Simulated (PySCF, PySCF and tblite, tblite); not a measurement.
# 4-aminobenzonitrile (C₇H₆N₂): a path driven as rotation about a bond, and NMR exchange

Aim: the barrier and rate of rotation about a bond in 4-aminobenzonitrile (C₇H₆N₂) (`N#Cc1ccc(N)cc1`), and what it does to NMR lines.

Programs: PySCF 2.14.0 with density-fitted response routines of our own, and tblite 0.8.0. All values are computed, except where a source is named. Atoms count from 0 throughout.

## Step 1: The molecule as given

15 atoms, charge 0, multiplicity 1; geometry from: force field or distance geometry start.

Bonds of the start (Å): C1–C2 1.44, C2–C3 1.39, C2–C8 1.40, C3–C4 1.39, C3–H9 1.09, C4–C5 1.41, C4–H10 1.08, C5–C7 1.38, C5–N6 1.40, C7–C8 1.40, C7–H13 1.10, C8–H14 1.09, N0–C1 1.15, N6–H11 1.01, N6–H12 1.01.

## Step 2: GFN2-xTB relaxation, start minimum

What the job is given:

```
{"job": {"xc": "GFN2-xTB", "basis": "xTB", "kind": "relax"}, "charge": 0, "multiplicity": 1}
N     -3.265300     0.197200     2.758000
C     -2.426000    -0.096200     2.021400
C     -1.358500    -0.478200     1.137100
C     -0.046600    -0.112300     1.405200
C      0.977400    -0.486000     0.541100
C      0.699100    -1.240500    -0.612000
N      1.712900    -1.490900    -1.547600
C     -0.620700    -1.535200    -0.906900
C     -1.652700    -1.183000    -0.035700
H      0.192600     0.451400     2.311200
H      1.994100    -0.172800     0.748200
H      2.642300    -1.540100    -1.145900
H      1.515100    -2.275900    -2.150700
H     -0.870000    -2.059800    -1.836600
H     -2.687400    -1.433200    -0.283800
```

The run is started by

```bash
$ OMP_NUM_THREADS=1 python ens_run.py task.json out
```

This one command runs the whole study; its stages follow in the order run.

Log:

```text
step      E/eV     max force
  0    -648.63401    1.209
  1    -648.67240    1.653
  2    -648.68093    1.753
  3    -648.70763    0.437
  4    -648.71575    0.268
  5    -648.71995    0.198
  6    -648.72209    0.105
  7    -648.72491    0.096
  8    -648.72632    0.100
  9    -648.72682    0.048
 10    -648.72707    0.037
 11    -648.72730    0.037
 12    -648.72751    0.047
 13    -648.72771    0.047
 14    -648.72791    0.035
 15    -648.72816    0.042
 16    -648.72840    0.038
 17    -648.72856    0.029
 18    -648.72864    0.023
 19    -648.72871    0.021
 20    -648.72879    0.026
 21    -648.72887    0.024
 22    -648.72893    0.019
 23    -648.72896    0.017
 24    -648.72899    0.015
 25    -648.72901    0.012
 26    -648.72903    0.015
 27    -648.72905    0.015
 28    -648.72908    0.017
 29    -648.72911    0.017
 30    -648.72916    0.019
 31    -648.72920    0.020
 32    -648.72924    0.016
 33    -648.72927    0.014
 34    -648.72930    0.012
 35    -648.72932    0.011
 36    -648.72934    0.010
 37    -648.72936    0.010
 38    -648.72939    0.012
 39    -648.72941    0.011
 40    -648.72942    0.008
 41    -648.72943    0.006
 42    -648.72944    0.006
 43    -648.72944    0.006
 44    -648.72945    0.004
 45    -648.72945    0.003
```

The energy fell by 0.095 eV, and the atoms moved 0.04 Å (root mean square).

## Step 3: Relaxed scan, rotation

What the job is given:

```
{"job": {"xc": "GFN2-xTB", "basis": "xTB", "coordinate": [["t", [4, 5, 6, 11], 0.25], ["t", [4, 5, 6, 12], 0.25], ["t", [7, 5, 6, 11], 0.25], ["t", [7, 5, 6, 12], 0.25]], "kind": "drive"}, "charge": 0, "multiplicity": 1}
N     -3.243859     0.217037     2.714266
C     -2.399770    -0.087035     1.998206
C     -1.363177    -0.461973     1.120506
C     -0.038990    -0.120949     1.408213
C      0.971940    -0.492140     0.552532
C      0.691525    -1.212378    -0.614344
N      1.690916    -1.527660    -1.494491
C     -0.637287    -1.549747    -0.896069
C     -1.650995    -1.180385    -0.042926
H      0.184271     0.432811     2.308309
H      1.995537    -0.228337     0.776462
H      2.641089    -1.472717    -1.170282
H      1.500572    -2.221772    -2.196588
H     -0.861099    -2.105152    -1.795494
H     -2.674237    -1.445136    -0.265345
```

Log:

```text
point  coordinate     E/eV
  0     14.500     -648.69985
  1     29.200     -648.62371
  2     44.000     -648.51878
  3     59.200     -648.41254
  4     74.500     -648.33261
  5     90.000     -648.30241
  6    105.500     -648.33205
  7    120.800     -648.41181
  8    136.000     -648.51885
  9    150.900     -648.62357
 10    165.500     -648.70065
 11    180.000     -648.72807
```

The highest point is number 5, 9.2 kcal/mol above the first.

## Step 4: Nudged elastic band, leg 1

Changed since step 3:

```diff
@@ -1,2 +1,2 @@
-{"job": {"xc": "GFN2-xTB", "basis": "xTB", "coordinate": [["t", [4, 5, 6, 11], 0.25], ["t", [4, 5, 6, 12], 0.25], ["t", [7, 5, 6, 11], 0.25], ["t", [7, 5, 6, 12], 0.25]], "kind": "drive"}, "charge": 0, "multiplicity": 1}
+{"job": {"xc": "GFN2-xTB", "basis": "xTB", "kind": "neb"}, "charge": 0, "multiplicity": 1}
 N     -3.243859     0.217037     2.714266
```

Log:

```text
image   E - E0 / eV
  0       0.0000
  1       0.1176
  2       0.3251
  3       0.4263
  4       0.2948
  5       0.0902
  6      -0.0000
```

The highest point is number 3, 9.8 kcal/mol above the first.

## Step 5: Saddle search, leg 1

What the job is given:

```
{"job": {"xc": "GFN2-xTB", "basis": "xTB", "kind": "saddle"}, "charge": 0, "multiplicity": 1}
N     -3.061601     1.088512     2.521313
C     -2.204697     0.797199     1.817034
C     -1.141955     0.436966     0.957501
C      0.151119     0.889491     1.223742
C      1.189512     0.526555     0.390626
C      0.959849    -0.293969    -0.708532
N      2.079082    -0.655745    -1.514666
C     -0.335509    -0.736124    -0.974190
C     -1.383194    -0.374048    -0.152238
H      0.330545     1.512880     2.087485
H      2.196697     0.861719     0.579408
H      2.161478    -1.666902    -1.571671
H      1.964359    -0.312485    -2.463584
H     -0.515396    -1.367201    -1.834192
H     -2.390289    -0.706847    -0.358035
```

Log:

```text
step      E/eV     max force
  0    -648.30313   0.0351
  1    -648.30314   0.0397
  2    -648.30318   0.0030
lowest wavenumbers (cm-1): -365.7 93.3 136.8 237.8 359.7 364.5
```

Point group Cs; 1 imaginary mode, 366i cm⁻¹, carried by H11, H12. Steps downhill from it reached both ends.

## Step 6: Saddle search, other pyramid

What the job is given:

```
{"job": {"xc": "GFN2-xTB", "basis": "xTB", "kind": "saddle"}, "charge": 0, "multiplicity": 1}
N     -3.075720     1.105476     2.495362
C     -2.206809     0.806320     1.809592
C     -1.138197     0.435678     0.962302
C      0.156483     0.880188     1.232364
C      1.194334     0.513864     0.399885
C      0.960927    -0.295156    -0.707257
N      2.075232    -0.637902    -1.528570
C     -0.335063    -0.736170    -0.971660
C     -1.380208    -0.376500    -0.146265
H      0.336373     1.508531     2.092159
H      2.201827     0.847058     0.591609
H      2.513392     0.199735    -1.900748
H      2.781244    -1.125248    -0.984419
H     -0.521639    -1.365738    -1.831492
H     -2.384631    -0.717888    -0.350187
```

Log:

```text
step      E/eV     max force
  0    -648.26176   0.5665
  1    -648.30305   0.0675
  2    -648.30317   0.0024
lowest wavenumbers (cm-1): -366.2 93.3 136.7 237.8 359.7 364.5
```

Point group Cs; 1 imaginary mode, 366i cm⁻¹, carried by H12, H11. Steps downhill from it reached both ends.

## Step 7: Shieldings, start: B3LYP/pcSseg-1

What the job is given:

```
{"job": {"kind": "nmr", "xc": "B3LYP", "basis": "pcSseg-1", "pop": false}, "charge": 0, "multiplicity": 1}
N     -3.243859     0.217037     2.714266
C     -2.399770    -0.087035     1.998206
C     -1.363177    -0.461973     1.120506
C     -0.038990    -0.120949     1.408213
C      0.971940    -0.492140     0.552532
C      0.691525    -1.212378    -0.614344
N      1.690916    -1.527660    -1.494491
C     -0.637287    -1.549747    -0.896069
C     -1.650995    -1.180385    -0.042926
H      0.184271     0.432811     2.308309
H      1.995537    -0.228337     0.776462
H      2.641089    -1.472717    -1.170282
H      1.500572    -2.221772    -2.196588
H     -0.861099    -2.105152    -1.795494
H     -2.674237    -1.445136    -0.265345
```

Log:

```text
coarse grid: 13448 points
cycle   1  E = -379.6728594858  dE =  1.637e+00  |g| = 5.456e-01  |ddm| = 4.068e+00
cycle   2  E = -379.5403739063  dE =  1.325e-01  |g| = 9.657e-01  |ddm| = 1.640e+00
cycle   3  E = -379.7340140647  dE = -1.936e-01  |g| = 2.462e-01  |ddm| = 1.070e+00
cycle   4  E = -379.7477466942  dE = -1.373e-02  |g| = 4.749e-02  |ddm| = 2.444e-01
cycle   5  E = -379.7481507143  dE = -4.040e-04  |g| = 2.369e-02  |ddm| = 6.301e-02
cycle   6  E = -379.7482820811  dE = -1.314e-04  |g| = 6.742e-03  |ddm| = 2.695e-02
cycle   7  E = -379.7482954649  dE = -1.338e-05  |g| = 1.247e-03  |ddm| = 9.353e-03
cycle   8  E = -379.7482958286  dE = -3.637e-07  |g| = 3.533e-04  |ddm| = 1.500e-03
final grid: 132672 points
cycle   9  E = -379.8176271754  dE = -3.354e-05  |g| = 6.109e-03  |ddm| = 4.308e-02
cycle  10  E = -379.8176247681  dE =  2.407e-06  |g| = 6.942e-03  |ddm| = 1.370e-02
cycle  11  E = -379.8176361501  dE = -1.138e-05  |g| = 1.093e-03  |ddm| = 7.208e-03
cycle  12  E = -379.8176364172  dE = -2.671e-07  |g| = 4.023e-04  |ddm| = 1.405e-03
cycle  13  E = -379.8176364460  dE = -2.889e-08  |g| = 1.434e-04  |ddm| = 3.478e-04
cycle  14  E = -379.8176364499  dE = -3.835e-09  |g| = 7.068e-05  |ddm| = 1.840e-04
cycle  15  E = -379.8176364511  dE = -1.213e-09  |g| = 1.223e-05  |ddm| = 7.076e-05
cycle  16  E = -379.8176364511  dE = -3.172e-11  |g| = 4.928e-06  |ddm| = 1.319e-05
converged SCF energy = -379.8176364511

GIAO shielding tensors (ppm)
atom      isotropic    diamagn.    paramagn.     s11        s22        s33       span
  0 N      -45.323     342.504    -387.826   -206.445   -163.832    234.309    440.754
  1 C       58.046     257.237    -199.190    -65.657    -50.280    290.075    355.733
  2 C       76.827     258.237    -181.411    -16.515     78.686    168.309    184.824
  3 C       39.561     249.381    -209.821    -71.043     24.826    164.900    235.943
  4 C       65.034     254.032    -188.997    -21.627     57.326    159.405    181.032
  5 C       26.136     253.810    -227.674    -63.457     -7.514    149.379    212.836
  6 N      180.678     314.699    -134.021    140.842    156.867    244.326    103.484
  7 C       65.026     253.265    -188.239    -21.645     57.339    159.384    181.029
  8 C       39.578     247.703    -208.126    -71.014     24.830    164.916    235.930
  9 H       24.240      31.141      -6.900     21.261     23.628     27.832      6.571
 10 H       25.257      32.706      -7.449     21.674     25.249     28.847      7.174
 11 H       28.118      30.895      -2.777     21.583     27.079     35.693     14.110
 12 H       28.119      30.005      -1.886     21.582     27.082     35.692     14.110
 13 H       25.256      31.035      -5.779     21.674     25.247     28.847      7.173
 14 H       24.242      29.559      -5.317     21.261     23.631     27.833      6.572
```

Wall time 12 s (1 thread of AMD EPYC 9R45, shared host); peak memory 0.84 GiB.

This run: HOMO -6.26 eV, LUMO -1.07 eV; dipole 7.04 D.

## Step 8: Shieldings, saddle of leg 1: B3LYP/pcSseg-1

What the job is given:

```
{"job": {"kind": "nmr", "xc": "B3LYP", "basis": "pcSseg-1", "pop": false}, "charge": 0, "multiplicity": 1}
N     -3.075720     1.105476     2.495362
C     -2.206809     0.806320     1.809592
C     -1.138197     0.435678     0.962302
C      0.156483     0.880188     1.232364
C      1.194334     0.513864     0.399885
C      0.960927    -0.295156    -0.707257
N      2.075232    -0.637902    -1.528570
C     -0.335063    -0.736170    -0.971660
C     -1.380208    -0.376500    -0.146265
H      0.336373     1.508531     2.092159
H      2.201827     0.847058     0.591609
H      2.192467    -1.646371    -1.565754
H      1.924623    -0.321390    -2.482088
H     -0.521639    -1.365738    -1.831492
H     -2.384631    -0.717888    -0.350187
```

Log:

```text
coarse grid: 13448 points
cycle   1  E = -379.6599119660  dE =  1.582e+00  |g| = 5.629e-01  |ddm| = 4.041e+00
cycle   2  E = -379.5034113458  dE =  1.565e-01  |g| = 1.028e+00  |ddm| = 1.715e+00
cycle   3  E = -379.7225648818  dE = -2.192e-01  |g| = 2.461e-01  |ddm| = 1.113e+00
cycle   4  E = -379.7359715221  dE = -1.341e-02  |g| = 5.227e-02  |ddm| = 2.444e-01
cycle   5  E = -379.7365047029  dE = -5.332e-04  |g| = 1.853e-02  |ddm| = 5.963e-02
cycle   6  E = -379.7365781758  dE = -7.347e-05  |g| = 6.094e-03  |ddm| = 2.330e-02
cycle   7  E = -379.7365878024  dE = -9.627e-06  |g| = 1.773e-03  |ddm| = 8.715e-03
final grid: 132672 points
cycle   8  E = -379.8054247442  dE = -2.985e-05  |g| = 6.661e-03  |ddm| = 4.060e-02
cycle   9  E = -379.8054115863  dE =  1.316e-05  |g| = 9.630e-03  |ddm| = 1.877e-02
cycle  10  E = -379.8054353925  dE = -2.381e-05  |g| = 1.723e-03  |ddm| = 1.189e-02
cycle  11  E = -379.8054361993  dE = -8.068e-07  |g| = 3.665e-04  |ddm| = 1.939e-03
cycle  12  E = -379.8054362180  dE = -1.871e-08  |g| = 2.479e-04  |ddm| = 4.932e-04
cycle  13  E = -379.8054362302  dE = -1.222e-08  |g| = 5.441e-05  |ddm| = 2.070e-04
cycle  14  E = -379.8054362308  dE = -6.266e-10  |g| = 1.511e-05  |ddm| = 5.668e-05
converged SCF energy = -379.8054362308

GIAO shielding tensors (ppm)
atom      isotropic    diamagn.    paramagn.     s11        s22        s33       span
  0 N      -51.219     342.063    -393.282   -205.443   -182.426    234.210    439.654
  1 C       58.650     257.569    -198.919    -65.925    -49.828    291.704    357.629
  2 C       66.159     258.517    -192.359    -37.048     66.854    168.669    205.717
  3 C       40.377     249.712    -209.334    -68.700     25.003    164.829    233.528
  4 C       41.977     249.566    -207.589    -59.296     31.630    153.598    212.894
  5 C       24.271     255.212    -230.941    -82.345     13.589    141.568    223.912
  6 N      207.758     314.114    -106.356    171.389    205.051    246.833     75.444
  7 C       44.229     252.468    -208.239    -55.662     37.278    151.071    206.733
  8 C       41.534     250.375    -208.841    -68.136     28.105    164.634    232.770
  9 H       24.006      30.441      -6.436     20.666     23.412     27.939      7.273
 10 H       23.985      30.429      -6.443     20.856     23.236     27.864      7.008
 11 H       29.205      30.047      -0.842     23.685     26.027     37.903     14.218
 12 H       29.203      30.054      -0.851     23.671     26.040     37.898     14.227
 13 H       24.420      32.095      -7.675     21.183     23.659     28.418      7.235
 14 H       24.087      30.831      -6.744     20.696     23.447     28.119      7.423
```

It took 16 s on 1 thread of AMD EPYC 9R45, shared host; peak memory 0.86 GiB.

Key values: HOMO -7.44 eV, LUMO -1.68 eV; dipole 4.98 D.

Orbitals, density, ELF and potential are computed afterwards from the orbital file.

Frontier orbitals at B3LYP/pcSseg-1, with the share of their density that lies nearest to each atom:

```
orbital  energy (eV)                                                    lies on
   HOMO        -7.44  C2, C5 about 22 % each; N0 17 %; 4 C atoms about 7 % each
   LUMO        -1.68                   C2, C5 about 19 % each; N0 13 %; C3 12 %
```

ELF in a plane through or near 13 of the atoms.

Ten even steps from '0' (0.00) to '9' (1.00):
```
0000000000000000000000000000
0000000000000000000000000000
0000000000000000000000000000
0000000000166100351000000000
0000000000999702999100000000
0000000000899805999100000000
0000004870189575997000000000
0000017994043793351023321000
0000014887469564862576676200
0000002656776315538357698400
0000001677648415318314398600
0000000352274364955577798400
0000000000374178530354664100
0000000002999557981012320000
0000000007999329997000000000
0000000005998008997000000000
0000000000130001650000000000
0000000000000000000000000000
0000000000000000000000000000
0000000000000000000000000000
```
The map spans 13.4 Å across and 9.7 Å up, centred on the molecule. Atoms in the plane (x, y in Å): N0 (4.1, -0.2), C1 (3.0, -0.1), C2 (1.6, 0.0), C3 (0.9, 1.2), C4 (-0.5, 1.3), C5 (-1.2, 0.1), N6 (-2.6, 0.3), C7 (-0.6, -1.1), C8 (0.8, -1.2), H9 (1.5, 2.1), H10 (-1.0, 2.2), H13 (-1.2, -2.0), H14 (1.3, -2.2).

On the surface of density 0.002 e/bohr³ the electrostatic potential runs from -1.82 V near N0 to 1.75 V near H11.

## Step 9: Barriers, rates and exchange

What the job is given:

```
{"job": {"smiles": "N#Cc1ccc(N)cc1", "charge": 0, "mult": 1, "motion": "rotation", "what": "aryl amine", "atoms": [5, 6], "drives": [{"terms": [["t", [4, 5, 6, 11], 0.25], ["t", [4, 5, 6, 12], 0.25], ["t", [7, 5, 6, 11], 0.25], ["t", [7, 5, 6, 12], 0.25]], "by": 180, "n": 12}], "flip": [5, 6], "study": "path", "level": {"kind": "nmr", "xc": "B3LYP", "basis": "pcSseg-1"}, "fields": [90, 270, 360], "first": 0, "seed": 513, "kind": "path"}, "charge": 0, "multiplicity": 1}
N     -3.243859     0.217037     2.714266
C     -2.399770    -0.087035     1.998206
C     -1.363177    -0.461973     1.120506
C     -0.038990    -0.120949     1.408213
C      0.971940    -0.492140     0.552532
C      0.691525    -1.212378    -0.614344
N      1.690916    -1.527660    -1.494491
C     -0.637287    -1.549747    -0.896069
C     -1.650995    -1.180385    -0.042926
H      0.184271     0.432811     2.308309
H      1.995537    -0.228337     0.776462
H      2.641089    -1.472717    -1.170282
H      1.500572    -2.221772    -2.196588
H     -0.861099    -2.105152    -1.795494
H     -2.674237    -1.445136    -0.265345
```

Log:

```text
stationary points (kcal/mol above the start)
  n  kind          group   xTB      DFT    lowest mode
  0  minimum      Cs       0.00     0.00      94.4
  1  saddle       Cs       9.83     7.66    -365.7
  2  minimum      Cs      -0.00     0.00      94.3

GFN2-xTB energies: T/K, barrier G, reaction G (kcal/mol), k forward, k back (1/s)
 150.00     9.52     0.01     0.0855     0.0874
 200.00     9.54     0.01        312        318
 250.00     9.59     0.01   4.32e+04   4.38e+04
 298.15     9.66     0.01   1.04e+06   1.05e+06
 350.00     9.75     0.01   1.19e+07   1.21e+07
 400.00     9.86     0.01   6.87e+07   6.97e+07
 500.00    10.11     0.01   7.92e+08   8.02e+08

B3LYP/pcSseg-1 + D3(BJ) energies: T/K, barrier G, reaction G (kcal/mol), k forward, k back (1/s)
 150.00     7.35     0.01        122        125
 200.00     7.38     0.01   7.27e+04   7.41e+04
 250.00     7.42     0.01   3.38e+06   3.43e+06
 298.15     7.49     0.01   4.02e+07   4.08e+07
 350.00     7.58     0.01   2.69e+08   2.73e+08
 400.00     7.69     0.01   1.05e+09   1.06e+09
 500.00     7.95     0.01      7e+09    7.1e+09
```

Barriers by level (kcal/mol; entropies in cal/(mol K)). Zero-point and thermal terms come from xTB in every row. ΔG‡ leaves symmetry out; the rate counts equivalent paths (a factor of 2); effective ΔG‡, where given, is the barrier that would give that rate by Eyring's equation alone:

```
                  level   ΔE‡  with zero-point   ΔH‡   ΔS‡  ΔG‡ (298 K)  ΔE of reaction  k at 298 K (1/s)  effective ΔG‡
               GFN2-xTB  9.83             9.51  9.19  -1.6         9.66            0.00             1e+06           9.25
B3LYP/pcSseg-1 + D3(BJ)  7.66             7.34  7.02  -1.6         7.49            0.00             4e+07           7.08
```

## Step 10: Results

| quantity | value |
| --- | --- |
| barrier (B3LYP/pcSseg-1 + D3(BJ)) | ΔE‡ 7.7, ΔG‡(298 K) 7.5 kcal/mol |
| barrier (GFN2-xTB) | ΔE‡ 9.8 kcal/mol |
| rate at 298 K | 4e+07 s⁻¹ |
| end of the path | the start, renumbered or mirrored |

DFT puts the top 7.7 kcal/mol above the start (xTB: 9.8); the rate from the DFT barrier is 4e+07 s⁻¹ at 298 K. An error of 1.4 kcal/mol changes that rate tenfold. No two sites that the motion interchanges differ enough in shielding to show exchange.
